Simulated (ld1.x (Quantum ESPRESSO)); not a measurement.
# Tungsten: generating and testing a PAW potential, part 2 of 2

Do these settings give a usable potential? It is generated, then checked for transferability, scattering, ghosts and hardness.

ld1.x (Quantum ESPRESSO) 7.5; LDA (PW92), scalar-relativistic. The steps go on from the part before.

### Step 3. Testing the new file in other configurations

Input file W.test.in:

```
 &input
   title='W', zed=74., rel=1, dft='PW', iswitch=2,
   config='[Xe] 4f14 5d4 6s1.75 6p0.25'
 /
 &test
   file_pseudo='W.UPF', nconf=10,
   configts(1)='5s2 5p6 5d4 6s1.75 6p0.25',
   configts(2)='5s2 5p6 5d4 6s2 6p0',
   configts(3)='5s2 5p6 5d4 6s1 6p0',
   configts(4)='5s2 5p6 5d4 6s0 6p0',
   configts(5)='5s2 5p6 5d4.5 6s1.5 6p0',
   configts(6)='5s2 5p6 5d5 6s0 6p0',
   configts(7)='5s2 5p6 5d3 6s0 6p0',
   configts(8)='5s2 5p6 5d4 6s0 6p1',
   configts(9)='5s2 5p6 5d4 6s1.75 6p0.25', lsdts(9)=1,
   configts(10)='5s2 5p6 5d4 6s2 6p0', lsdts(10)=1
 /
```

The run is started by

```bash
$ ld1.x < W.test.in > W.test.out
```

W.test.out, the pseudopotential blocks:

```text
     ---------------------- Testing the pseudopotential ----------------------

     W
     scalar relativistic calculation

     atomic number is 74.00   valence charge is 14.00
     dft =SLA  PW   NOGX NOGC   lsd =0 sic =0 latt =0  beta=0.20 tr2=1.0E-14
     mesh =1273 r(mesh) =  99.08072 xmin = -7.00 dx = 0.01250

     n l     nl             e AE (Ry)        e PS (Ry)    De AE-PS (Ry)
     1 0     5S   1( 2.00)       -5.85913       -5.85906       -0.00007
     2 1     5P   1( 6.00)       -3.21963       -3.21957       -0.00007
     3 2     5D   1( 4.00)       -0.37148       -0.37145       -0.00003
     2 0     6S   1( 1.75)       -0.45492       -0.45492        0.00001
     3 1     6P   1( 0.25)       -0.12428       -0.12428       -0.00000

     eps = 1.6E-15  iter =  8

     Etot =  -32266.107543 Ry,  -16133.053771 Ha, -439002.757503 eV
     Etotps =  -740.492475 Ry,    -370.246238 Ha,  -10074.913375 eV

     Ekin =     258.169660 Ry,     129.084830 Ha,    3512.577170 eV
     Encl =    -479.330341 Ry,    -239.665170 Ha,   -6521.621524 eV
     Ehrt =     107.195024 Ry,      53.597512 Ha,    1458.462599 eV
     Ecxc =    -626.526818 Ry,    -313.263409 Ha,   -8524.331620 eV
     (Ecc =     -32.071856 Ry,     -16.035928 Ha,    -436.359828 eV)

     ---------------------- End of pseudopotential test ----------------------

     ---------------------- Testing the pseudopotential ----------------------

     W
     [...]
     n l     nl             e AE (Ry)        e PS (Ry)    De AE-PS (Ry)
     1 0     5S   1( 2.00)       -5.82830       -5.82634       -0.00197
     2 1     5P   1( 6.00)       -3.18880       -3.18516       -0.00364
     3 2     5D   1( 4.00)       -0.34392       -0.34199       -0.00193
     2 0     6S   1( 2.00)       -0.43387       -0.43591        0.00203
     3 1     6P   1( 0.00)       -0.10752       -0.10708       -0.00044

     eps = 5.1E-15  iter = 16

     Etot =  -32266.189607 Ry,  -16133.094803 Ha, -439003.874037 eV
     Etotps =  -740.574893 Ry,    -370.287447 Ha,  -10076.034730 eV
     dEtot_ae =      -0.082064 Ry
     dEtot_ps =      -0.082418 Ry,   Delta E=       0.000354 Ry

     [...]
     ---------------------- End of pseudopotential test ----------------------

     ---------------------- Testing the pseudopotential ----------------------

     W
     [...]
     n l     nl             e AE (Ry)        e PS (Ry)    De AE-PS (Ry)
     1 0     5S   1( 2.00)       -6.38470       -6.38705        0.00235
     2 1     5P   1( 6.00)       -3.74601       -3.75276        0.00675  !
     3 2     5D   1( 4.00)       -0.88164       -0.88430        0.00266
     2 0     6S   1( 1.00)       -0.91714       -0.90995       -0.00719  !
     3 1     6P   1( 0.00)       -0.51389       -0.51460        0.00071

     eps = 9.8E-15  iter = 26

     Etot =  -32265.518907 Ry,  -16132.759454 Ha, -438994.748703 eV
     Etotps =  -739.905954 Ry,    -369.952977 Ha,  -10066.933353 eV
     dEtot_ae =       0.588636 Ry
     dEtot_ps =       0.586521 Ry,   Delta E=       0.002115 Ry

     [...]
     ---------------------- End of pseudopotential test ----------------------

     ---------------------- Testing the pseudopotential ----------------------

     W
     [...]
     n l     nl             e AE (Ry)        e PS (Ry)    De AE-PS (Ry)
     1 0     5S   1( 2.00)       -7.01958       -7.02181        0.00223
     2 1     5P   1( 6.00)       -4.37973       -4.39225        0.01251  !
     3 2     5D   1( 4.00)       -1.48444       -1.48636        0.00191
     2 0     6S   1( 0.00)       -1.44326       -1.42424       -0.01902  !
     3 1     6P   1( 0.00)       -0.96766       -0.97134        0.00367

     eps = 5.8E-15  iter = 18

     Etot =  -32264.341576 Ry,  -16132.170788 Ha, -438978.730305 eV
     Etotps =  -738.741553 Ry,    -369.370776 Ha,  -10051.090867 eV
     dEtot_ae =       1.765967 Ry
     dEtot_ps =       1.750922 Ry,   Delta E=       0.015044 Ry

     [...]
     ---------------------- End of pseudopotential test ----------------------

     ---------------------- Testing the pseudopotential ----------------------

     W
     [...]
     n l     nl             e AE (Ry)        e PS (Ry)    De AE-PS (Ry)
     1 0     5S   1( 2.00)       -5.75424       -5.75606        0.00182
     2 1     5P   1( 6.00)       -3.11961       -3.12467        0.00506  !
     3 2     5D   1( 4.50)       -0.29868       -0.30106        0.00238
     2 0     6S   1( 1.50)       -0.41289       -0.40935       -0.00355
     3 1     6P   1( 0.00)       -0.09901       -0.09948        0.00047

     eps = 4.4E-15  iter = 13

     Etot =  -32266.138586 Ry,  -16133.069293 Ha, -439003.179865 eV
     Etotps =  -740.524423 Ry,    -370.262212 Ha,  -10075.348050 eV
     dEtot_ae =      -0.031043 Ry
     dEtot_ps =      -0.031948 Ry,   Delta E=       0.000905 Ry

     [...]
     ---------------------- End of pseudopotential test ----------------------

     ---------------------- Testing the pseudopotential ----------------------

     W
     [...]
     n l     nl             e AE (Ry)        e PS (Ry)    De AE-PS (Ry)
     1 0     5S   1( 2.00)       -6.20879       -6.20851       -0.00028
     2 1     5P   1( 6.00)       -3.58109       -3.59253        0.01143  !
     3 2     5D   1( 5.00)       -0.76657       -0.76800        0.00143
     2 0     6S   1( 0.00)       -0.85431       -0.83790       -0.01641  !
     3 1     6P   1( 0.00)       -0.47355       -0.47251       -0.00104

     eps = 8.2E-15  iter = 24

     Etot =  -32265.456729 Ry,  -16132.728364 Ha, -438993.902722 eV
     Etotps =  -739.858389 Ry,    -369.929195 Ha,  -10066.286200 eV
     dEtot_ae =       0.650814 Ry
     dEtot_ps =       0.634086 Ry,   Delta E=       0.016729 Ry

     [...]
     ---------------------- End of pseudopotential test ----------------------

     ---------------------- Testing the pseudopotential ----------------------

     W
     [...]
     n l     nl             e AE (Ry)        e PS (Ry)    De AE-PS (Ry)
     1 0     5S   1( 2.00)       -7.96058       -7.96893        0.00836  !
     2 1     5P   1( 6.00)       -5.30081       -5.31726        0.01645  !
     3 2     5D   1( 3.00)       -2.31060       -2.31443        0.00383
     2 0     6S   1( 0.00)       -2.10579       -2.08636       -0.01943  !
     3 1     6P   1( 0.00)       -1.53860       -1.56253        0.02393  !

     eps = 6.1E-15  iter = 18

     Etot =  -32262.452289 Ry,  -16131.226144 Ha, -438953.025236 eV
     Etotps =  -736.849282 Ry,    -368.424641 Ha,  -10025.345207 eV
     dEtot_ae =       3.655254 Ry
     dEtot_ps =       3.643193 Ry,   Delta E=       0.012061 Ry

     [...]
     ---------------------- End of pseudopotential test ----------------------

     ---------------------- Testing the pseudopotential ----------------------

     W
     [...]
     n l     nl             e AE (Ry)        e PS (Ry)    De AE-PS (Ry)
     1 0     5S   1( 2.00)       -6.49427       -6.48895       -0.00532  !
     2 1     5P   1( 6.00)       -3.85454       -3.86091        0.00638  !
     3 2     5D   1( 4.00)       -0.97551       -0.97369       -0.00182
     2 0     6S   1( 0.00)       -0.98565       -0.96497       -0.02068  !
     3 1     6P   1( 1.00)       -0.57120       -0.57019       -0.00101

     eps = 5.4E-15  iter = 14

     Etot =  -32265.110676 Ry,  -16132.555338 Ha, -438989.194441 eV
     Etotps =  -739.511456 Ry,    -369.755728 Ha,  -10061.565935 eV
     dEtot_ae =       0.996867 Ry
     dEtot_ps =       0.981019 Ry,   Delta E=       0.015848 Ry

     [...]
     ---------------------- End of pseudopotential test ----------------------

     ---------------------- Testing the pseudopotential ----------------------

     W
     [...]
     n l     nl             e AE (Ry)        e PS (Ry)    De AE-PS (Ry)
     1 0     5S   1( 1.00)       -5.88421       -5.88386       -0.00035
     2 1     5P   1( 3.00)       -3.25946       -3.25920       -0.00026
     3 2     5D   1( 4.00)       -0.42626       -0.42609       -0.00017
     2 0     6S   1( 1.00)       -0.49522       -0.49498       -0.00024
     3 1     6P   1( 0.25)       -0.14391       -0.14399        0.00008
     1 0     5S   2( 1.00)       -5.77814       -5.77924        0.00109
     2 1     5P   2( 3.00)       -3.12223       -3.12376        0.00153
     3 2     5D   2( 0.00)       -0.26370       -0.26478        0.00108
     2 0     6S   2( 0.75)       -0.37918       -0.37933        0.00015
     3 1     6P   2( 0.00)       -0.08874       -0.08882        0.00008

     eps = 3.7E-15  iter = 16

     Etot =  -32266.279182 Ry,  -16133.139591 Ha, -439005.092771 eV
     Etotps =  -740.662887 Ry,    -370.331443 Ha,  -10077.231947 eV
     dEtot_ae =      -0.171639 Ry
     dEtot_ps =      -0.170412 Ry,   Delta E=      -0.001227 Ry

     [...]
     ---------------------- End of pseudopotential test ----------------------

     ---------------------- Testing the pseudopotential ----------------------

     W
     [...]
     n l     nl             e AE (Ry)        e PS (Ry)    De AE-PS (Ry)
     1 0     5S   1( 1.00)       -5.85530       -5.85325       -0.00205
     2 1     5P   1( 3.00)       -3.23040       -3.22706       -0.00333
     3 2     5D   1( 4.00)       -0.39817       -0.39633       -0.00184
     2 0     6S   1( 1.00)       -0.47044       -0.47198        0.00154
     3 1     6P   1( 0.00)       -0.12346       -0.12318       -0.00029
     1 0     5S   2( 1.00)       -5.75118       -5.75070       -0.00048
     2 1     5P   2( 3.00)       -3.09615       -3.09465       -0.00150
     3 2     5D   2( 0.00)       -0.24698       -0.24648       -0.00050
     2 0     6S   2( 1.00)       -0.37358       -0.37508        0.00150
     3 1     6P   2( 0.00)       -0.08414       -0.08379       -0.00034

     eps = 7.7E-15  iter = 22

     Etot =  -32266.339840 Ry,  -16133.169920 Ha, -439005.918070 eV
     Etotps =  -740.723805 Ry,    -370.361903 Ha,  -10078.060786 eV
     dEtot_ae =      -0.232297 Ry
     dEtot_ps =      -0.231330 Ry,   Delta E=      -0.000967 Ry

     [...]
     ---------------------- End of pseudopotential test ----------------------
```

The tests as a table, with energies relative to 5s2 5p6 5d4 6s1.75 6p0.25. Spin-polarised rows fill open shells by Hund's rule and count from the unpolarised reference.

```csv
valence configuration,charge,ΔE all-electron (eV),error AE − PS (meV)
5s2 5p6 5d4 6s2 6p0,0,-1.117,+4.8
5s2 5p6 5d4 6s1 6p0,+1,8.009,+29
5s2 5p6 5d4 6s0 6p0,+2,24.027,+205
5s2 5p6 5d4.5 6s1.5 6p0,0,-0.422,+12
5s2 5p6 5d5 6s0 6p0,+1,8.855,+228
5s2 5p6 5d3 6s0 6p0,+3,49.732,+164
5s2 5p6 5d4 6s0 6p1,+1,13.563,+216
5s2 5p6 5d4 6s1.75 6p0.25 (spin-polarised),0,-2.335,-17
5s2 5p6 5d4 6s2 6p0 (spin-polarised),0,-3.161,-13
```

### Step 4. Does it scatter like the atom?

Taken from the files of the generation run. The phase is arctan(r·u′/u) with u = r·R, unwrapped, with energies in Ry. A pole is an energy at which the radial function vanishes at the test radius. The pseudo phase is shifted by a multiple of π to meet the all-electron one at the reference energy. Levels narrower than the energy grid can be missing from the poles. Left out: p, where the overlap operator is not positive , so their phases aren't trusted. The last column is the largest difference on the grid between −1 and +1 Ry.

| channel | radius (bohr) | reference (Ry) | poles AE | poles PS | window around the reference with phases within 0.05 rad (Ry) | largest difference near zero (rad) |
| --- | --- | --- | --- | --- | --- | --- |
| s | 2.90 | -0.45 | -5.86, 1.27 | -5.86, 1.25 | below 3.2 | 0.002 |
| d | 2.90 | -0.37 | 0.03 | 0.03, 4.86 | the whole range | 0.003 |

Phases (rad) along the scan:

```csv
E (Ry),d AE,d PS,s AE,s PS
-8.00,1.448,1.448,1.440,1.440
-7.52,1.444,1.444,1.435,1.435
-7.04,1.440,1.439,1.430,1.430
-6.56,1.435,1.434,1.423,1.423
-6.08,1.429,1.429,1.410,1.410
-5.60,1.423,1.423,-1.723,-1.723
-5.12,1.416,1.415,-1.737,-1.737
-4.64,1.408,1.407,-1.749,-1.749
-4.16,1.398,1.397,-1.763,-1.763
-3.68,1.386,1.385,-1.780,-1.780
-3.20,1.371,1.370,-1.802,-1.802
-2.72,1.352,1.351,-1.832,-1.832
-2.24,1.325,1.323,-1.877,-1.877
-1.76,1.282,1.281,-1.952,-1.952
-1.28,1.199,1.197,-2.109,-2.109
-0.80,0.909,0.907,-2.585,-2.586
-0.32,-1.162,-1.162,-3.858,-3.858
0.16,-1.631,-1.632,-4.422,-4.423
0.64,-1.771,-1.772,-4.602,-4.604
1.12,-1.902,-1.904,-4.692,-4.695
1.60,-2.136,-2.138,-4.752,-4.757
2.08,-2.823,-2.824,-4.803,-4.811
2.56,-3.958,-3.961,-4.855,-4.871
3.04,-4.371,-4.377,-4.920,-4.956
3.52,-4.526,-4.534,-5.021,-5.124
4.00,-4.607,-4.619,-5.230,-5.705
4.48,-4.660,-4.676,-5.874,-7.131
4.96,-4.699,-4.722,-7.037,-7.566
```

### Step 5. Plane-wave convergence, by spherical Bessel functions

A separate test, outside the generator: the pseudo-atom's Hamiltonian at the reference potential is diagonalised in spherical Bessel functions j_l(qr) that vanish at 20 bohr, with q² up to the cutoff.

No cutoffs are read. The overlap operator is not positive in p (lowest eigenvalue -1.051), so the test is not defined there. The ghost test is not conclusive.

### Step 6. Outcome

What follows sums up all 2 parts.

| quantity | value |
| --- | --- |
| cutoffs | not determined |
| bound ghosts | not determined |
| largest test error (AE − PS), unpolarised tests | +228 meV, for 5s2 5p6 5d5 6s0 6p0 |
| largest phase difference near zero energy, channels read | 0.003 rad |
| lowest eigenvalue of the overlap (Bessel basis) | -1.051 (p) |

In words: The overlap operator is not positive definite in p, so a plane-wave run would break down once the basis is large enough. By total energies transferability is poor: the largest error is 228 meV on 8.9 eV, for 5s2 5p6 5d5 6s0 6p0. No cutoffs are read. Ghosts could not be judged. Near zero energy the phases of the channels with partial waves that could be evaluated agree within 0.003 rad. All of this concerns the isolated atom, not yet a solid.

Time and hardware: the calculation behind this took 3.3 s of wall time on one thread of Arm Neoverse V1. The machine was shared with other jobs, which can slow a run.
